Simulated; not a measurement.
Debugging the energy of protonation at one site of GeH₅OSb, SMILES [OH][GeH2][SbH2] (unnamed code's Python interface).

Script `geh5osb_pa.py`:
```python
# -*- coding: utf-8 -*-
"""Adding a proton to GeH5OSb."""

import dft as az
import numpy as np

BASIS_SET = "def2-SVP"
FUNCTIONAL = "PBE0"
CUTOFF = 500
NET_CHARGE = 1
FORCE_TOL = 0.01


def main():
    geometry_ang = [
        ("O", [-1.889, 0.5029, -0.4616]),
        ("Ge", [-0.2471, 0.7389, 0.0662]),
        ("Sb", [1.0612, -1.4131, -0.5029]),
        ("H", [-1.7943, 0.3723, -1.4471]),
        ("H", [0.3997, 1.9429, -0.6796]),
        ("H", [-0.2142, 1.0006, 1.5963]),
        ("H", [0.3235, -2.2955, 0.8125]),
        ("H", [2.4524, -0.9061, 0.5604]),
    ]
    molecule = az.Crystal.molecule()
    for symbol, xyz in geometry_ang:
        molecule = molecule.atom(symbol, xyz)

    setup = molecule.calculation()
    setup = setup.basis(gaussian=BASIS_SET)
    setup = setup.functional(FUNCTIONAL)
    setup = setup.basis(CUTOFF)
    symbols = [site.symbol for site in molecule.cartesian_sites]
    start = np.array([site.position_ang for site in molecule.cartesian_sites], dtype=float)
    report = setup.relax(force_tolerance=0.01, max_steps=30).run(threads=1).report
    end = np.array(report["positions_ang"])

    # put the proton on the side away from the neighbours, slightly off axis
    away = sum((end[0] - end[j]) / np.linalg.norm(end[0] - end[j]) for j in [1, 3]) + np.array([0.15, 0.1, -0.2])
    proton = end[0] + 1.0 * away / np.linalg.norm(away)
    acid = az.Crystal.molecule()
    for symbol, place in zip(symbols, end):
        acid = acid.atom(symbol, place.tolist())
    acid = acid.atom("H", proton.tolist())
    protonated = (
        acid.calculation()
        .basis(gaussian=BASIS_SET)
        .functional(FUNCTIONAL)
        .basis(CUTOFF)
        .charge(NET_CHARGE)
        .relax(force_tolerance=FORCE_TOL, max_steps=80)
    )
    after = protonated.run(threads=1).report
    xyz = np.array(after["positions_ang"])
    reach = np.linalg.norm(xyz[:-1] - xyz[-1], axis=1)
    print(f"base {report['free_energy_ev']:.5f} eV, protonated {after['free_energy_ev']:.5f} eV")
    print(f"the proton ends {reach.min():.3f} A from {symbols[reach.argmin()]}{reach.argmin()}")
    print(f"electronic proton affinity {96.485332 * (report['free_energy_ev'] - after['free_energy_ev']):.1f} kJ/mol")


if __name__ == "__main__":
    main()
```

```console
$ python geh5osb_pa.py
Traceback (most recent call last):
  File "geh5osb_pa.py", line 62, in <module>
    main()
    ~~~~^^
  File "geh5osb_pa.py", line 35, in main
    report = setup.relax(force_tolerance=0.01, max_steps=30).run(threads=1).report
             ~~~~~~~~~~~~~~~~~~~~~~~~~~~~~~~~~~~~~~~~~~~~~~~~~~~^^^^^^^^^^^
  ...
dft.RefusalError: invalid value for `basis.gaussian`: such a run doesn't read basis.ecutwfc; remove what it names
```
(Library frames cut from the traceback.)

Find the fault and give the corrected script.

The fault: a plane-wave cutoff beside a Gaussian basis. Mended:

```diff
--- before
+++ after
@@ -8,3 +8,2 @@
 FUNCTIONAL = "PBE0"
-CUTOFF = 500
 NET_CHARGE = 1
@@ -31,6 +30,5 @@
     setup = setup.functional(FUNCTIONAL)
-    setup = setup.basis(CUTOFF)
     symbols = [site.symbol for site in molecule.cartesian_sites]
     start = np.array([site.position_ang for site in molecule.cartesian_sites], dtype=float)
-    report = setup.relax(force_tolerance=0.01, max_steps=30).run(threads=1).report
+    report = setup.relax(force_tolerance=0.01).run(threads=1).report
     end = np.array(report["positions_ang"])
@@ -48,3 +46,2 @@
         .functional(FUNCTIONAL)
-        .basis(CUTOFF)
         .charge(NET_CHARGE)
```

The mended script runs so:

Running `python geh5osb_pa.py` prints:
```text
base -65166.61666 eV, protonated -65175.73355 eV
the proton ends 0.971 A from O0
electronic proton affinity 879.6 kJ/mol
```

Notes:
- Total energies depend on the basis set; only differences at equal settings carry meaning.
- The proton is put on one chosen atom, which needn't be the most basic site, so the molecule's proton affinity can be higher; the ends are stationary points, not checked by frequencies, and zero-point and thermal terms count only where printed.
- def2 sets replace the cores of elements past krypton by effective core potentials.
- Hardware and time: 3.1 min on 1 thread of Arm Neoverse V1, on a shared host, peak memory 0.32 GiB.

(A comment or docstring line of the script was reworded after the run, the code is as it ran; lines on the test bed's own set-up are left out of the output.)
